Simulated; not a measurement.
# GdSe: the cost of one run

Computed with an electronic-structure code (DFT PBE, with the methods named in each step, unless a step's input says otherwise).

## (1) The structure to begin with

It takes space group Fm-3m (No. 225, cubic). Conventional cell: a = 5.771 Å, b = 5.771 Å, c = 5.771 Å, α = 90.00°, β = 90.00°, γ = 90.00°. Gd (site symmetry m-3m) is surrounded by 6 Se at 2.89 Å. Se (site symmetry m-3m) has 6 Gd at 2.89 Å as nearest neighbours.

Structure file:

```xyz
2
Lattice="0.0000 2.8855 2.8855 2.8855 0.0000 2.8855 2.8855 2.8855 0.0000" Properties=species:S:1:pos:R:3 pbc="T T T"
Gd    0.0000    0.0000    0.0000
Se    2.8855    2.8855    2.8855
```

Atoms are numbered in the order of the input: Gd1, Se2.

## (2) Free moments from the typed start, PAW

File input.yaml:

```yaml
crystal:
  lattice:
    - [0.0, 2.8855, 2.8855]
    - [2.8855, 0.0, 2.8855]
    - [2.8855, 2.8855, 0.0]
  atoms:
    - { symbol: Gd, position: [0.0, 0.0, 0.0], spin: 7.0 }
    - { symbol: Se, position: [0.5, 0.5, 0.5] }
magnetization:
  spin_polarized: true
kpoints:
  mp_grid: { grid: [10, 10, 10] }
scf:
  occupations: { method: fermi_dirac, width: 0.03 }
hamiltonian:
  xc: pbe
  pseudopotentials: { kind: paw }
output:
  forces: true
  stress: true
  eigenvalues: true
  populations: true
  dos: { projected: true, de: 0.1, e_range: [-8, 5] }
  write_density: true
  write_potential: true
  elf: true
  volumetric_format: npy
```

Command:

```
$ dft run input.yaml --threads 1 --pin off --max-ram 3072MiB --backend cpu --events-out ev --progress --plain --runs-dir out
```

**Question.** How long does this run take on 1 thread of Arm Neoverse V1, shared host, and how much memory does it need?

About 14 s, with a peak of 0.44 GiB.
